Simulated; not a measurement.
# FeB4: properties of a relaxed candidate, part 2 of 2

The task, for FeB4: compute bands, density of states and charges.

DFT PBE, scalar-relativistic, plane waves, PAW. Earlier steps stand in the parts before.

### 3 Changed: scf.algorithm direct_min

input.yaml

```yaml
crystal:
  lattice:
    - [2.864554013, 0.0, 0.0]
    - [-1.4322770065, 2.4807765457, 0.0]
    - [0.0, 0.0, 5.7136603318]
  atoms:
    - { symbol: Fe, position: [0.0, 0.0, 0.0], spin: 1.4 }
    - { symbol: B, position: [0.3333333333, 0.6666666667, 0.2317367612] }
    - { symbol: B, position: [0.6666666667, 0.3333333333, 0.7682632388] }
    - { symbol: B, position: [0.0, 0.0, 0.3528768881] }
    - { symbol: B, position: [0.0, 0.0, 0.6471231119] }
basis:
  ecutwfc: 420
kpoints:
  mp_grid: { grid: [18, 18, 8] }
hamiltonian:
  xc: pbe
scf:
  occupations: { method: gaussian, width: 0.1 }
  algorithm: direct_min
output:
  forces: true
  eigenvalues: true
  stress: true
magnetization:
  spin_polarized: true
```

Run with:

```console
> dft run input.yaml --threads 1 --pin off --max-ram 2560MiB --backend cpu --events-out ev --progress --plain --runs-dir out
```

What it wrote:

```text
Warning: RAYON_NUM_THREADS=1 ignored (pool sized by the plan → 1); use --threads N
Engine: dft, aarch64-unknown-linux-gnu
Pseudopotentials: kind: paw
Pseudopotential: Fe, paw, valence charge 16, recommended cutoff 420 eV (normal), Fe.paw
Pseudopotential: B, paw, valence charge 3, recommended cutoff 420 eV (normal), B.paw
Functional definition: PBE
  parameter kappa = 0.804
  parameter beta = 0.06672455060314922
  exchange = pbe_x(kappa = kappa, mu = beta*pi^2/3)
  correlation = pbe_c(beta = beta)
Crystal: 5 atoms, lattice volume = 40.603 Å³
Basis set: ecut = 420 eV, 799 PW (Γ), exchange–correlation on 40×40×80 points (8 copies of the dense FFT grid, shifted against one another)
Bands: 20, of which v1, the nominal top of the filled ones, is band 14 counted from 1 (13 counted from 0)
Symmetry: 12 space group operations
Space group: P-3m1 (ITA 164), of the structure as read, at distance tolerance 3.4e-5 Å
Magnetic group: BNS 164.85 (UNI 1315), of the structure as read, at distance tolerance 3.4e-5 Å
k-points: 266 of 2592
Non-local potential: Fe, projectors of the file, l = 0: 3, l = 1: 2, l = 2: 3, l = 3: 1
Non-local potential: B, projectors of the file, l = 0: 2, l = 1: 2, l = 2: 1
PAW form: soft (Blöchl's): semilocal exchange-correlation on the pseudo side does not see the compensation charge
PAW one-centre angular grid: Fe, 590 points (default); XC on 64 Gauss nodes
PAW one-centre angular grid: B, 110 points (default); XC on 64 Gauss nodes
Initial density: superposition of atomic densities (chi_scale 0.1, normalization cell)
Starting moments: Σ|m| = 1.4 μB on 1 of 5 sites
Initial wavefunctions: pseudopotential atomic-orbital guess
Functional: x = pbe(κ = 0.804, μ = 0.2195149727645171), c = pbe(β = 0.06672455060314922)
iter 1 solved again at ethr=5.61e-2 eV; its pass at ethr=1.00e-1 eV (dr2=1.57e1 eV) is discarded
SCF iter   1: F=—  HF=-5105.694317 eV  |F-HF|=—  |Δ(HF+E_count)|=         —  Δρ=1.06e-1 (↑1.06e-1 ↓8.83e-2)  dr2=1.58e1  dr2_m=1.28e-1  M=1.123 μB ∫|m|=1.259 μB  β_m=0.30  ethr=5.61e-2  ⟨swp⟩=2.0  Hψ=55030  notcnv=0
Mixer restart at iter 1: flushing history
preconditioner: auto → Kerker (q_TF=auto, 2.564 Å⁻¹)  [metal: Δε(μ)=0.002 eV  Ē_g=9.126 eV  σ=0.100 eV  W_gap=0.01  n_scr=10 (ndim 8)  ℏωp=26.1 eV  f_vac=0.000  D(μ)=2.75/eV (n_scr^D=36)]
spin=Collinear: Kerker preconditioning applied to the charge; magnetization (m = ρ↑ − ρ↓) channel mixes plain (no charge-response kernel on spin).
iter 2 solved again at ethr=5.17e-3 eV; its pass at ethr=5.61e-2 eV (dr2=1.45e0 eV) is discarded
SCF iter   2: F=—  HF=-5102.018798 eV  |F-HF|=—  |Δ(HF+E_count)|=    3.68e0  Δρ=4.86e-2 (↑4.30e-2 ↓4.86e-2)  dr2=1.36e0  dr2_m=5.15e-1  M=1.683 μB ∫|m|=1.871 μB  β_m=0.32  ethr=5.17e-3  ⟨swp⟩=3.9  Hψ=45861  notcnv=0  defer=78
SCF iter   3: F=—  HF=-5101.947810 eV  |F-HF|=—  |Δ(HF+E_count)|=   7.10e-2  Δρ=3.32e-2 (↑3.32e-2 ↓2.34e-2)  dr2=5.39e-1  dr2_m=1.71e-1  M=1.636 μB ∫|m|=1.833 μB  ethr=4.86e-3  ⟨swp⟩=2.2  Hψ=21417  notcnv=0  defer=51
Mixer restart at iter 3: flushing history
SCF iter   4: F=—  HF=-5102.830739 eV  |F-HF|=—  |Δ(HF+E_count)|=   8.83e-1  Δρ=2.25e-2 (↑2.25e-2 ↓1.52e-2)  dr2=3.45e-1  dr2_m=5.65e-3  M=1.417 μB ∫|m|=1.651 μB  ethr=1.93e-3  ⟨swp⟩=4.7  Hψ=36176  notcnv=0  defer=94
SCF iter   5: F=—  HF=-5102.737400 eV  |F-HF|=—  |Δ(HF+E_count)|=   9.33e-2  Δρ=3.29e-3 (↑1.01e-3 ↓3.29e-3)  dr2=5.42e-3  dr2_m=5.80e-4  M=1.358 μB ∫|m|=1.589 μB  ethr=1.23e-3  ⟨swp⟩=2.7  Hψ=21974  notcnv=0  defer=15
Mixer restart at iter 5: flushing history
SCF iter   6: F=—  HF=-5102.737433 eV  |F-HF|=—  |Δ(HF+E_count)|=   3.31e-5  Δρ=1.27e-3 (↑1.27e-3 ↓1.24e-3)  dr2=8.19e-6  dr2_m=5.83e-4  M=1.340 μB ∫|m|=1.567 μB  ethr=1.94e-5  ⟨swp⟩=2.7  Hψ=20445  notcnv=0  defer=43
Mixer restart at iter 6: flushing history
SCF iter   7: F=—  HF=-5102.737414 eV  |F-HF|=—  |Δ(HF+E_count)|=   1.89e-5  Δρ=1.98e-4 (↑1.98e-4 ↓4.35e-5)  dr2=8.10e-6  dr2_m=4.94e-6  M=1.335 μB ∫|m|=1.559 μB  ethr=2.92e-8  ⟨swp⟩=5.0  Hψ=33501  notcnv=0  defer=3
Mixer restart at iter 7: flushing history
SCF iter   8: F=—  HF=-5102.737415 eV  |F-HF|=—  |Δ(HF+E_count)|=   1.32e-6  Δρ=6.40e-5 (↑2.85e-5 ↓6.40e-5)  dr2=4.44e-7  dr2_m=7.66e-7  M=1.332 μB ∫|m|=1.556 μB  ethr=2.89e-8  ⟨swp⟩=2.9  Hψ=20836  notcnv=0
Mixer restart at iter 8: flushing history
SCF iter   9: F=—  HF=-5102.737415 eV  |F-HF|=—  |Δ(HF+E_count)|=   5.56e-8  Δρ=2.50e-5 (↑2.50e-5 ↓3.87e-6)  dr2=1.47e-7  dr2_m=6.18e-8  M=1.332 μB ∫|m|=1.555 μB  ethr=1.59e-9  ⟨swp⟩=3.6  Hψ=25897  notcnv=0
SCF iter  10: F=—  HF=-5102.737415 eV  |F-HF|=—  |Δ(HF+E_count)|=   2.92e-8  Δρ=8.03e-6 (↑5.69e-6 ↓8.03e-6)  dr2=5.12e-9  dr2_m=1.64e-8  M=1.332 μB ∫|m|=1.555 μB  ethr=5.24e-10  ⟨swp⟩=2.6  Hψ=19475  notcnv=0
SCF iter  11: F=-5102.737415 eV  HF=-5102.737415 eV  |F-HF|=1.22e-9  |Δ(HF+E_count)|=   8.68e-9  Δρ=1.39e-6 (↑5.56e-7 ↓1.39e-6)  dr2=1.40e-9  dr2_m=1.81e-10  M=1.331 μB ∫|m|=1.555 μB  ethr=1.83e-11  ⟨swp⟩=3.7  Hψ=24802  notcnv=0
SCF iter  12: F=-5102.737415 eV  HF=-5102.737415 eV  |F-HF|=1.24e-9  |Δ(HF+E_count)|=  2.18e-11  Δρ=1.38e-6 (↑5.63e-7 ↓1.38e-6)  dr2=1.42e-9  dr2_m=1.85e-10  M=1.331 μB ∫|m|=1.555 μB  ethr=4.98e-12  ⟨swp⟩=4.3  Hψ=29911  notcnv=0
SCF 1 converged in 12 iterations: F = -5102.737415 eV  dr2 = 1.42e-9
  Residual-converged pass: ⟨swp⟩=1.3  Hψ=10812  notcnv=0  max |occ|·‖R‖ = 6.7e-6 eV (tolerance 6.7e-6 eV)  dr2=1.42e-9  dr2_m=1.85e-10  dr2_onsite=2.49e-10  max |Δocc| = 1.0e-10
the search or the solves at the SCF's close seem to have found levels that the self-consistency loop had missed (the run counts 2). By its estimate they hold under 1e-12 electrons; where the run keeps them, the occupations were computed again with them
SCF converged after 12 iterations
Magnetization: 1.3314 μB (14.6657 up, 13.3343 down)
Absolute magnetization: 1.5565 μB (∫|ρ↑−ρ↓|, with the PAW one-centre terms)
Spin contamination: 0.0739 ħ² per cell (⟨S²⟩ above its minimum at these occupations)
Per-site moments (μB) at R_I (Å): [(1.2757090254787968, 0.8316902044877239), (-0.013621466621159465, 0.739549316788828), (-0.013621466621159551, 0.7395493167888281), (0.0031777214766843553, 0.6935044778920522), (0.003177721476684146, 0.6935044778920522)]
Free energy (F): -5102.737415 eV
Harris-Foulkes:  -5102.737415 eV  (|F-HF|=1.24e-9)
Internal energy: -5102.724749 eV  (E = F + TS)
E sigma→0 (E₀):  -5102.731082 eV
Entropy (-TS):   -0.012666 eV (-2.533 meV/atom)
Fermi energy:    11.434011 eV
--- Per-component energies (eV) ---
  E_band       = -266.907550
  E_kinetic    = 544.521367
  E_local      = -3512.167791  (includes V_loc(G=0)·N_el)
  E_nonlocal   = 260.946124
  E_hartree    = 1524.090527
  E_xc         = -246.597351
  E_vxc        = -304.696802  (∫ρ·V_xc dr)
  E_paw        = -1677.160174  (= ΣΔE_a)
  E_vpaw       = -303.691938  (= ΣTr[D̂ρ^β])
  E_aug_tail   = 0.000772  (compensation charges beyond the density's cutoff)
  E_ewald      = -1996.358222
  E_smearing   = -0.012666  (= −TS)
  E_closure    = -0.000000  (closes the sum)
  Σ components = -5102.737415   (vs F -5102.737415, Δ=0.00e0)
--- Forces (eV/Å), atoms counted from 1 ---
  atom   1  Fe     0.00000000    -0.00000000     0.00000000
  atom   2  B      0.00000000     0.00000000    -0.00033739
  atom   3  B     -0.00000000    -0.00000000     0.00033739
  atom   4  B      0.00000000    -0.00000000    -0.00192745
  atom   5  B     -0.00000000     0.00000000     0.00192745
  max |Σ_I F_I| component: 9.25e-18 eV/Å
--- Stress (GPa, compression-positive) ---
       -0.027323       0.000000       0.000000
        0.000000      -0.027323      -0.000000
        0.000000      -0.000000       0.014966
  P = ⅓ Tr σ = -0.0132 GPa (-0.132 kbar)
--- Band table (eV; the first three rows and the last of 532) ---
  k-point 0 ↑: bands = ["-76.7405", "-42.9503", "-42.6817", "-42.6817", "-1.9829", "0.8588", "3.2755", "7.1986", "8.5078", "8.5078", "9.2963", "9.2963", "12.8056", "12.9692", "12.9692", "14.7943", "15.5700", "15.5700", "19.2669", "19.2669"]
  k-point 1 ↑: bands = ["-76.7405", "-42.9503", "-42.6817", "-42.6817", "-1.9233", "0.5969", "3.6087", "7.1488", "8.5029", "8.5029", "9.2901", "9.2901", "12.3561", "13.0566", "13.0566", "15.1698", "15.4437", "15.4437", "19.3290", "19.3290"]
  k-point 2 ↑: bands = ["-76.7405", "-42.9503", "-42.6817", "-42.6817", "-1.7464", "0.0615", "4.3454", "6.9770", "8.4909", "8.4909", "9.2760", "9.2760", "11.5621", "13.3058", "13.3058", "15.1083", "15.1083", "15.7704", "19.4746", "19.4746"]
  k-point 265 ↓: bands = ["-75.1630", "-41.6084", "-41.1164", "-41.1164", "4.1787", "4.2936", "4.5138", "4.5138", "6.0866", "6.0866", "9.2299", "9.2299", "9.4259", "11.3799", "11.3799", "11.8746", "15.0216", "15.0216", "19.3335", "19.3335"]
```

It took 2.3 min on 1 thread of Arm Neoverse V2, shared host; peak memory 1.1 GiB.

| run | ending | energy change | pressure (GPa) | gap (eV) | abs. moment (μB) | force (eV/Å) | cycles | time |
| --- | --- | --- | --- | --- | --- | --- | --- | --- |
| step 2 | converged | 0 | 0.0 | 0.00 | 1.56 | 0.00 | - | 93 s |
| variant | converged | 0.0 meV/atom | 0.0 | 0.00 | 1.56 | 0.00 | 12 | 2.3 min |

With the changed solver the energy agrees within 0.5 meV/atom.

### 4 Outcome

What follows sums up all 2 parts.

| quantity | value |
| --- | --- |
| gap | none (metal) |
| states at the Fermi level | 2.46 per eV per cell |
| Bader charges | Fe +0.51, B -0.25 to -0.01 e |

In words: There is no gap at this level. Of the projected weight within 0.25 eV of the Fermi level, the largest part is Fe 3d (48 %) and B 2p (48 %). Bader charges reach 0.5 e, so charge transfer in this metal is moderate. Other magnetic orders were not searched.
